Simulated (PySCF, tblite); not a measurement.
# C₈H₁₆: changes of charge

Aim: compute the changes of charge of C₈H₁₆ (`CCC1CCCCC1`).

Computed with tblite 0.8.0 and PySCF 2.14.0 and routines of our own; the level stands in each step. Atoms count from 0.

## 1. The starting structure

24 atoms, charge 0, multiplicity 1; geometry from: start built from the parent or by distance geometry.

## 2. Relaxing the molecule with GFN2-xTB

Job settings and geometry (Å):

```
{"job": {"kind": "relax", "xc": "GFN2-xTB", "basis": "xTB"}, "charge": 0, "multiplicity": 1}
C     -2.974600     0.337500     0.004200
C     -1.888100    -0.579500    -0.470200
C     -0.457900     0.037900    -0.377900
C     -0.066100     0.420400     1.035300
C      1.356500     0.953000     1.133200
C      2.355300     0.003200     0.477600
C      1.972300    -0.341600    -0.954200
C      0.565700    -0.899800    -1.006200
H     -2.909700     0.556300     1.077300
H     -3.974700    -0.126500    -0.159900
H     -2.971700     1.284200    -0.549700
H     -2.095000    -0.893100    -1.482300
H     -1.917300    -1.501300     0.172700
H     -0.480600     0.967300    -0.984800
H     -0.144900    -0.465000     1.697300
H     -0.750400     1.158900     1.492700
H      1.636100     1.145700     2.169800
H      1.395100     1.913900     0.604600
H      3.360000     0.467900     0.501300
H      2.440300    -0.909200     1.093800
H      2.670400    -1.067500    -1.345000
H      2.038000     0.552400    -1.574400
H      0.537200    -1.863000    -0.475300
H      0.280600    -1.112800    -2.064700
```

The run is started by

```
$ OMP_NUM_THREADS=1 python redox_run.py task.json out
```

This one command runs all jobs of the session in turn.

Output:

```text
step      E/eV     max force
  0    -688.76940    1.665
  1    -688.86620    0.267
  2    -688.87377    0.224
  3    -688.88399    0.147
  4    -688.88745    0.141
  5    -688.89082    0.107
  6    -688.89244    0.079
  7    -688.89371    0.071
  8    -688.89470    0.071
  9    -688.89568    0.060
 10    -688.89656    0.058
 11    -688.89741    0.061
 12    -688.89828    0.069
 13    -688.89915    0.063
 14    -688.89983    0.047
 15    -688.90027    0.042
 16    -688.90060    0.039
 17    -688.90094    0.036
 18    -688.90129    0.034
 19    -688.90156    0.032
 20    -688.90174    0.032
 21    -688.90187    0.032
 22    -688.90202    0.027
 23    -688.90217    0.028
 24    -688.90231    0.025
 25    -688.90240    0.018
 26    -688.90247    0.016
 27    -688.90254    0.017
 28    -688.90259    0.014
 29    -688.90263    0.011
 30    -688.90266    0.013
 31    -688.90270    0.014
 32    -688.90274    0.016
 33    -688.90278    0.014
 34    -688.90281    0.017
 35    -688.90284    0.016
 36    -688.90288    0.018
 37    -688.90292    0.017
 38    -688.90296    0.017
 39    -688.90300    0.018
 40    -688.90304    0.018
 41    -688.90308    0.017
 42    -688.90313    0.016
 43    -688.90318    0.013
 44    -688.90322    0.015
 45    -688.90327    0.016
 46    -688.90331    0.018
 47    -688.90337    0.017
 48    -688.90343    0.017
 49    -688.90350    0.015
 50    -688.90355    0.018
 51    -688.90360    0.019
 52    -688.90364    0.018
 53    -688.90370    0.018
 54    -688.90377    0.017
 55    -688.90382    0.014
 56    -688.90385    0.010
 57    -688.90387    0.011
 58    -688.90389    0.009
```

The steps of the relaxation: (not every step is listed)

| step | energy from step 0 (eV) | largest force (eV/Å) |
| --- | --- | --- |
| 0 | 0.0000 | 1.6654 |
| 1 | -0.0968 | 0.2667 |
| 2 | -0.1044 | 0.2239 |
| 3 | -0.1146 | 0.1473 |
| 4 | -0.1180 | 0.1414 |
| 5 | -0.1214 | 0.1072 |
| 6 | -0.1230 | 0.0792 |
| 7 | -0.1243 | 0.0712 |
| 8 | -0.1253 | 0.0708 |
| 12 | -0.1289 | 0.0689 |
| 16 | -0.1312 | 0.0391 |
| 20 | -0.1323 | 0.0323 |
| 24 | -0.1329 | 0.0250 |
| 28 | -0.1332 | 0.0137 |
| 32 | -0.1333 | 0.0157 |
| 36 | -0.1335 | 0.0179 |
| 40 | -0.1336 | 0.0175 |
| 44 | -0.1338 | 0.0151 |
| 48 | -0.1340 | 0.0174 |
| 52 | -0.1342 | 0.0181 |
| 53 | -0.1343 | 0.0181 |
| 54 | -0.1344 | 0.0167 |
| 55 | -0.1344 | 0.0137 |
| 56 | -0.1345 | 0.0100 |
| 57 | -0.1345 | 0.0114 |
| 58 | -0.1345 | 0.0086 |

Distances of close pairs at the start and the end, largest changes first:

```
  bond  before (Å)  after (Å)  change (Å)
C1–H12       1.124      1.093      -0.032
 C1–C2       1.561      1.532      -0.028
 C0–H9       1.115      1.088      -0.027
 C0–C1       1.499      1.525      +0.026
C7–H23       1.117      1.093      -0.024
C3–H14       1.108      1.093      -0.015
C5–H18       1.107      1.092      -0.015
C3–H15       1.106      1.091      -0.015
```

The final coordinates are the input of the step that follows.

## 3. Harmonic vibrations with GFN2-xTB

Job settings and geometry (Å):

```
{"job": {"kind": "ir", "xc": "GFN2-xTB", "basis": "xTB"}, "charge": 0, "multiplicity": 1}
C     -2.983327     0.375929    -0.022291
C     -1.873517    -0.586741    -0.429580
C     -0.472899     0.031241    -0.362979
C     -0.053119     0.353761     1.071902
C      1.346160     0.961587     1.109134
C      2.360635     0.010467     0.483791
C      1.957530    -0.318475    -0.949530
C      0.554329    -0.915729    -0.988229
H     -2.915949     0.630879     1.032069
H     -3.956800    -0.076531    -0.198037
H     -2.922790     1.294217    -0.602673
H     -2.056752    -0.917556    -1.455169
H     -1.907529    -1.471283     0.210892
H     -0.479917     0.963737    -0.939440
H     -0.064052    -0.565059     1.663523
H     -0.760241     1.052129     1.521928
H      1.626873     1.180901     2.141952
H      1.345800     1.904250     0.556176
H      3.355446     0.461117     0.498661
H      2.401545    -0.910959     1.069480
H      2.670673    -1.021748    -1.385332
H      1.979831     0.594460    -1.549363
H      0.548596    -1.860427    -0.439181
H      0.276003    -1.130640    -2.022593
```

Output:

```text
mode    cm-1     km/mol
  1      69.8      0.01
  2     124.9      0.03
  3     215.2      0.00
  4     225.4      0.17
  5     232.4      0.08
  6     324.7      0.04
  7     360.0      0.09
  8     423.0      0.39
  9     439.3      0.39
 10     456.5      0.25
 11     549.7      1.42
 12     800.4      3.79
 13     821.7      0.19
 14     838.8      2.50
 15     898.0      2.86
 16     918.0      1.91
 17     932.9      6.00
 18     967.5      1.01
 19     967.7      1.83
 20     995.7      7.25
 21    1043.8      0.89
 22    1072.0      0.32
 23    1082.8      0.90
 24    1100.0      0.07
 25    1122.3      0.07
 26    1135.6      0.73
 27    1145.5      0.01
 28    1179.5      0.02
 29    1203.0      0.62
 30    1236.3      0.91
 31    1245.7      0.37
 32    1252.1      1.09
 33    1273.2      0.60
 34    1288.6      1.42
 35    1318.0      1.17
 36    1340.4      2.16
 37    1348.0      0.07
 38    1356.3      0.56
 39    1359.0      1.88
 40    1363.8      0.87
 41    1370.7      0.05
 42    1416.1      1.40
 43    1482.8      0.03
 44    1488.5      0.06
 45    1491.7      0.23
 46    1493.8      0.30
 47    1497.2      0.10
 48    1504.7      1.45
 49    1507.8      0.36
 50    1511.9      2.46
 51    2919.7     27.81
 52    2956.5     23.08
 53    2957.7      6.84
 54    2959.1     17.50
 55    2963.1     26.97
 56    2964.8      3.56
 57    2969.0     51.99
 58    2973.1      2.09
 59    2976.1      6.11
 60    2980.0    107.47
 61    2983.1    214.30
 62    2983.7    149.53
 63    2989.3     72.26
 64    3029.4     60.56
 65    3032.4     51.14
 66    3044.4     38.53
ZPE 589.009  H(298)-E 613.843  G(298)-E 503.638 kJ/mol  S 369.63 J/(mol K)
```

The strongest bands and the atoms that carry them (share of the mass-weighted mode):

| cm⁻¹ | km/mol | atoms |
| --- | --- | --- |
| 2969 | 52.0 | H16 26 %, H14 19 %, H18 18 %, H20 11 % |
| 2980 | 107.5 | H23 19 %, H19 16 %, H18 14 % |
| 2983 | 214.3 | H21 34 %, H17 12 %, H20 12 %, H18 12 % |
| 2984 | 149.5 | H19 28 %, H18 20 %, H20 16 %, H22 12 % |
| 2989 | 72.3 | H15 78 % |
| 3029 | 60.6 | H10 66 %, H9 24 % |
| 3032 | 51.1 | H9 59 %, H10 23 %, H8 10 % |
| 3044 | 38.5 | H8 82 % |

## 4. Optimising the geometry at PBE0-D3(BJ)/def2-SVP

Settings changed since step 3:

```diff
@@ -1,2 +1,2 @@
-{"job": {"kind": "ir", "xc": "GFN2-xTB", "basis": "xTB"}, "charge": 0, "multiplicity": 1}
+{"job": {"xc": "PBE0", "basis": "def2-SVP", "d3": "d3bj", "grid": 1, "kind": "geom"}, "charge": 0, "multiplicity": 1}
 C     -2.983327     0.375929    -0.022291
```

Output:

```text
step   0  E = -313.91607455  max force = 0.017917
step   1  E = -313.91844137  max force = 0.002935
step   2  E = -313.91849324  max force = 0.000231
step   3  E = -313.91849575  max force = 0.000133
optimisation converged
```

Wall time 70 s (1 thread of Arm Neoverse V1, shared host); peak memory 0.93 GiB.

Step by step:

```csv
step,energy from step 0 (eV),largest force component (eV/Å)
0,0.0000,0.9213
1,-0.0644,0.1509
2,-0.0658,0.0119
3,-0.0659,0.0068
```

Close pairs (by a distance rule), those that changed most:

```
  bond  before (Å)  after (Å)  change (Å)
C0–H10       1.088      1.102      +0.014
 C0–H8       1.087      1.101      +0.014
C3–H14       1.093      1.107      +0.014
C7–H22       1.093      1.106      +0.014
C1–H12       1.093      1.105      +0.013
 C0–H9       1.088      1.101      +0.013
C5–H19       1.093      1.105      +0.013
C6–H21       1.093      1.105      +0.013
```

The end geometry stands in the next job.

| at the end point | value |
| --- | --- |
| point group (found at 0.08 Å tolerance) | C1 |
| rotational constants (GHz, main isotopes) | 3.838, 1.297, 1.050 |
| dipole moment (D) | 0.03 |

## 5. Single point (C₈H₁₆): wB97X-D3(BJ)/ma-def2-SVP

Geometry: PBE0-D3(BJ)/def2-SVP.

Job settings and geometry (Å):

```
{"job": {"kind": "sp", "xc": "wB97X", "basis": "ma-def2-SVP", "d3": "d3bj", "grid": 2}, "charge": 0, "multiplicity": 1}
C     -2.998428     0.367580    -0.018770
C     -1.879600    -0.569301    -0.447953
C     -0.473843     0.024610    -0.369028
C     -0.058200     0.388962     1.057919
C      1.355832     0.957696     1.121777
C      2.372089     0.012020     0.491756
C      1.973430    -0.350714    -0.934427
C      0.559001    -0.916871    -0.990787
H     -2.925244     0.641073     1.044872
H     -3.985554    -0.095679    -0.168007
H     -2.979468     1.302639    -0.601981
H     -2.059294    -0.894149    -1.487648
H     -1.910204    -1.491197     0.161271
H     -0.470428     0.959948    -0.964252
H     -0.115341    -0.522377     1.682969
H     -0.770208     1.107458     1.494209
H      1.630232     1.177964     2.166368
H      1.380218     1.924098     0.586030
H      3.378884     0.460376     0.509187
H      2.432594    -0.910855     1.096995
H      2.690312    -1.068673    -1.365077
H      2.025477     0.554873    -1.565848
H      0.529083    -1.880914    -0.448871
H      0.277243    -1.141888    -2.033224
```

Output:

```text
coarse grid: 18608 points
cycle   1  E = -314.4269802903  dE =  1.174e+00  |g| = 2.382e-01  |ddm| = 5.939e+00
cycle   2  E = -314.4460000367  dE = -1.902e-02  |g| = 8.796e-02  |ddm| = 6.719e-01
cycle   3  E = -314.4477476143  dE = -1.748e-03  |g| = 4.684e-02  |ddm| = 2.547e-01
cycle   4  E = -314.4483322339  dE = -5.846e-04  |g| = 4.257e-03  |ddm| = 1.021e-01
cycle   5  E = -314.4483369503  dE = -4.716e-06  |g| = 1.771e-03  |ddm| = 1.987e-02
final grid: 175616 points
cycle   6  E = -314.4869081484  dE = -3.412e-05  |g| = 3.072e-03  |ddm| = 6.503e-02
cycle   7  E = -314.4869094993  dE = -1.351e-06  |g| = 2.312e-03  |ddm| = 1.378e-02
cycle   8  E = -314.4869108281  dE = -1.329e-06  |g| = 2.296e-04  |ddm| = 4.451e-03
cycle   9  E = -314.4869108459  dE = -1.778e-08  |g| = 6.903e-05  |ddm| = 1.714e-03
cycle  10  E = -314.4869108472  dE = -1.319e-09  |g| = 1.689e-05  |ddm| = 2.645e-04
converged SCF energy = -314.4869108472
```

It took 27 s on 1 thread of Arm Neoverse V1, shared host; peak memory 1.1 GiB.

The fields below are evaluated on a grid from the run's orbitals.

Frontier orbitals at wB97X/ma-def2-SVP, with the share of their density that lies nearest to each atom:

```
orbital  energy (eV)                                                                             lies on
   HOMO       -10.66                         C2 14 %; C3, C5, C7 about 9 % each; H15, H20 about 9 % each
   LUMO         1.77  H9, H12, H14 about 11 % each; H8, H22 about 9 % each; H11, H16, H19 about 6 % each
```

ELF in a plane through or near 14 of the atoms.

Ten even steps from ' ' (0.00) to '@' (1.00):
```
                                                        
                                                        
                                                        
                --%%@@**      ..                        
                ##@@@@@@::  --@@##                      
                ++@@@@@@--::%%@@@@..  ##%%==            
                ..##%%**++++@@@@@@..++@@@@##..          
        ..%%@@**--**..::@@--==%%++  %%@@@@**..          
        ++@@@@@@++++@@++##++##++..  ++##++**##**::      
        ==@@@@@@::::**....##@@**==--##--::@@@@@@##      
          ==++++**@@##::..**::::@@++##%%**@@@@@@%%      
              ..++**++##++@@%%**%%::--**--##@@@@==      
            ..%%@@**++@@::::**..--%%@@%%..  ....        
          ..%%@@@@@@====**@@%%  ::@@@@@@**              
            %%@@@@@@..::%%@@@@::  %%@@@@**              
            ..%%%%==  ..##@@@@::    ++==                
                ..      ==%%##                          
                                                        
                                                        
                                                        
```
The map spans 13.2 Å across and 10.0 Å up, centred on the molecule. Atoms in the plane (x, y in Å): C0 (3.0, 0.3), C1 (1.9, -0.6), C2 (0.5, -0.3), C4 (-1.4, 1.4), C5 (-2.4, 0.3), C7 (-0.5, -1.4), H8 (2.9, 1.3), H9 (4.0, 0.0), H11 (2.1, -1.7), H15 (0.7, 1.9), H16 (-1.7, 2.4), H18 (-3.4, 0.6), H20 (-2.6, -1.8), H23 (-0.2, -2.3).

On the surface of density 0.002 e/bohr³ the electrostatic potential runs from -0.07 to 0.45 V.

## 6. Single point (C₈H₁₆+ (doublet)): wB97X-D3(BJ)/ma-def2-SVP

Geometry: PBE0-D3(BJ)/def2-SVP, that of another charge or spin state.

Settings changed since step 5:

```diff
@@ -1,2 +1,2 @@
-{"job": {"kind": "sp", "xc": "wB97X", "basis": "ma-def2-SVP", "d3": "d3bj", "grid": 2}, "charge": 0, "multiplicity": 1}
+{"job": {"kind": "sp", "xc": "wB97X", "basis": "ma-def2-SVP", "d3": "d3bj", "grid": 2}, "charge": 1, "multiplicity": 2}
 C     -2.998428     0.367580    -0.018770
```

Output:

```text
final grid: 175616 points
cycle   1  E = -314.1025351271  dE = -4.036e-09  |g| = 2.297e-05  |ddm| = 1.094e-04
converged SCF energy = -314.1025351271
```

Wall time 4.5 min (1 thread of Arm Neoverse V1, shared host); peak memory 1.4 GiB.

## 7. Geometry optimisation with GFN2-xTB

This step treats C8H16+ (doublet).

Job settings and geometry (Å):

```
{"job": {"kind": "relax", "xc": "GFN2-xTB", "basis": "xTB"}, "charge": 1, "multiplicity": 2}
C     -2.982200     0.361500    -0.024100
C     -1.890300    -0.560600    -0.471000
C     -0.456400     0.017000    -0.365800
C     -0.060700     0.403600     1.037300
C      1.352600     0.953900     1.133100
C      2.361100     0.010300     0.483000
C      1.973900    -0.344900    -0.945400
C      0.570400    -0.907900    -0.985800
H     -2.916200     0.634200     1.043600
H     -3.994900    -0.098400    -0.162700
H     -2.986400     1.298700    -0.608900
H     -2.067700    -0.900900    -1.487800
H     -1.921400    -1.488900     0.177900
H     -0.463000     0.958000    -0.973100
H     -0.122800    -0.505500     1.683500
H     -0.776600     1.109400     1.515200
H      1.631400     1.184100     2.169400
H      1.376700     1.912700     0.582500
H      3.376800     0.466200     0.517600
H      2.441900    -0.908000     1.105800
H      2.682800    -1.056100    -1.359900
H      2.022500     0.559800    -1.566600
H      0.540400    -1.865700    -0.427000
H      0.263300    -1.156300    -2.038300
```

Output:

```text
step      E/eV     max force
  0    -675.27782    1.533
  1    -675.43926    0.997
  2    -675.49627    0.605
  3    -675.52514    0.411
  4    -675.56421    0.408
  5    -675.57660    0.314
  6    -675.58568    0.207
  7    -675.59042    0.149
  8    -675.59477    0.175
  9    -675.59738    0.135
 10    -675.59901    0.083
 11    -675.60008    0.079
 12    -675.60110    0.109
 13    -675.60215    0.107
 14    -675.60338    0.091
 15    -675.60476    0.090
 16    -675.60604    0.104
 17    -675.60702    0.094
 18    -675.60773    0.062
 19    -675.60827    0.051
 20    -675.60874    0.052
 21    -675.60917    0.056
 22    -675.60953    0.051
 23    -675.60982    0.035
 24    -675.61005    0.032
 25    -675.61025    0.027
 26    -675.61046    0.036
 27    -675.61068    0.037
 28    -675.61088    0.029
 29    -675.61103    0.023
 30    -675.61115    0.025
 31    -675.61126    0.027
 32    -675.61138    0.023
 33    -675.61148    0.021
 34    -675.61156    0.018
 35    -675.61164    0.021
 36    -675.61171    0.020
 37    -675.61177    0.016
 38    -675.61181    0.015
 39    -675.61186    0.018
 40    -675.61191    0.019
 41    -675.61196    0.015
 42    -675.61200    0.014
 43    -675.61203    0.015
 44    -675.61206    0.016
 45    -675.61209    0.013
 46    -675.61211    0.010
```

Step by step: (not every step is listed)

| step | energy from step 0 (eV) | largest force (eV/Å) |
| --- | --- | --- |
| 0 | 0.0000 | 1.5331 |
| 1 | -0.1614 | 0.9967 |
| 2 | -0.2184 | 0.6054 |
| 3 | -0.2473 | 0.4110 |
| 4 | -0.2864 | 0.4079 |
| 5 | -0.2988 | 0.3139 |
| 6 | -0.3079 | 0.2066 |
| 7 | -0.3126 | 0.1495 |
| 8 | -0.3170 | 0.1749 |
| 11 | -0.3223 | 0.0787 |
| 14 | -0.3256 | 0.0908 |
| 17 | -0.3292 | 0.0941 |
| 20 | -0.3309 | 0.0522 |
| 23 | -0.3320 | 0.0354 |
| 26 | -0.3326 | 0.0361 |
| 29 | -0.3332 | 0.0231 |
| 32 | -0.3336 | 0.0232 |
| 35 | -0.3338 | 0.0208 |
| 38 | -0.3340 | 0.0153 |
| 41 | -0.3341 | 0.0149 |
| 42 | -0.3342 | 0.0145 |
| 43 | -0.3342 | 0.0148 |
| 44 | -0.3342 | 0.0161 |
| 45 | -0.3343 | 0.0130 |
| 46 | -0.3343 | 0.0098 |

Close pairs (by a distance rule), those that changed most:

| bond | before (Å) | after (Å) | change (Å) |
| --- | --- | --- | --- |
| C2–C3 | 1.508 | 1.555 | +0.046 |
| C1–H12 | 1.133 | 1.093 | -0.040 |
| C1–C2 | 1.549 | 1.514 | -0.035 |
| C0–H9 | 1.121 | 1.086 | -0.034 |
| C7–H23 | 1.124 | 1.095 | -0.029 |
| C2–C7 | 1.515 | 1.543 | +0.028 |
| C2–H13 | 1.120 | 1.093 | -0.026 |
| C3–H14 | 1.117 | 1.091 | -0.026 |

The next job starts from the end point, and lists it.

## 8. Infrared spectrum with GFN2-xTB

Job settings and geometry (Å):

```
{"job": {"kind": "ir", "xc": "GFN2-xTB", "basis": "xTB"}, "charge": 1, "multiplicity": 2}
C     -2.981028     0.404943    -0.026741
C     -1.888622    -0.574592    -0.411483
C     -0.498354     0.025367    -0.415122
C     -0.046968     0.325719     1.041975
C      1.317957     0.949008     1.068369
C      2.385125    -0.002676     0.520321
C      1.961437    -0.299857    -0.922354
C      0.588142    -0.921546    -0.964877
H     -2.871371     0.694863     1.022259
H     -3.962809    -0.047515    -0.134607
H     -2.941449     1.310285    -0.628459
H     -2.120620    -0.917001    -1.428513
H     -1.923733    -1.461674     0.226071
H     -0.495494     0.958106    -0.985813
H     -0.068118    -0.589141     1.636397
H     -0.805544     1.014615     1.434994
H      1.596442     1.155792     2.109612
H      1.330481     1.889987     0.516110
H      3.371330     0.456946     0.540344
H      2.413488    -0.918808     1.109596
H      2.703627    -0.996037    -1.329512
H      1.991614     0.609457    -1.524974
H      0.573222    -1.862663    -0.412845
H      0.326356    -1.127371    -2.008158
```

Output:

```text
mode    cm-1     km/mol
  1      83.3      0.41
  2     123.2      0.34
  3     207.1      0.93
  4     220.1      4.50
  5     237.4      1.15
  6     296.5     18.61
  7     342.6      2.96
  8     359.5      8.40
  9     432.4     10.06
 10     453.4      6.69
 11     535.1      6.09
 12     706.7     24.06
 13     770.6     10.78
 14     810.0     23.06
 15     828.8      9.22
 16     879.1     44.99
 17     899.0      9.51
 18     909.6     48.40
 19     912.8     18.58
 20     918.7     46.31
 21     965.1     33.81
 22     974.0     27.15
 23    1030.8      4.59
 24    1045.8     26.95
 25    1068.1    152.43
 26    1075.0     49.11
 27    1108.8      6.11
 28    1113.0     14.24
 29    1130.4    361.29
 30    1138.0      7.71
 31    1147.5     13.56
 32    1178.4     51.81
 33    1185.0      3.58
 34    1200.2      3.05
 35    1236.0     10.21
 36    1244.6     10.90
 37    1264.4      6.40
 38    1278.2      2.30
 39    1293.9      5.58
 40    1325.7     69.35
 41    1330.4     28.47
 42    1348.5     52.74
 43    1377.2     24.86
 44    1387.9     33.18
 45    1391.7     48.34
 46    1418.7     72.21
 47    1422.5     17.45
 48    1430.3      2.59
 49    1454.5     13.12
 50    1465.5      4.52
 51    2888.3     43.56
 52    2895.1     88.71
 53    2898.5     68.71
 54    2917.8     59.91
 55    2931.1     27.99
 56    2949.0     86.92
 57    2957.1     10.36
 58    2975.3     32.11
 59    2989.8      2.02
 60    2991.7      2.67
 61    2999.2      0.33
 62    3000.4     26.63
 63    3016.6     36.63
 64    3031.4      1.50
 65    3040.0     25.22
 66    3059.5     15.08
ZPE 571.197  H(298)-E 597.006  G(298)-E 483.639 kJ/mol  S 380.24 J/(mol K)
```

The strongest bands and the atoms that carry them (share of the mass-weighted mode):

| cm⁻¹ | km/mol | atoms |
| --- | --- | --- |
| 1068 | 152.4 | C1 29 %, C0 22 % |
| 1130 | 361.3 | H11 23 %, C5 12 % |
| 1326 | 69.3 | H13 17 %, H12 15 %, H17 12 % |
| 1419 | 72.2 | H12 22 %, H8 20 %, H11 17 %, H9 11 % |
| 2895 | 88.7 | H11 81 % |
| 2898 | 68.7 | H16 70 %, H15 12 % |
| 2918 | 59.9 | H20 87 % |
| 2949 | 86.9 | H8 90 % |

[end of part 1 of 2]
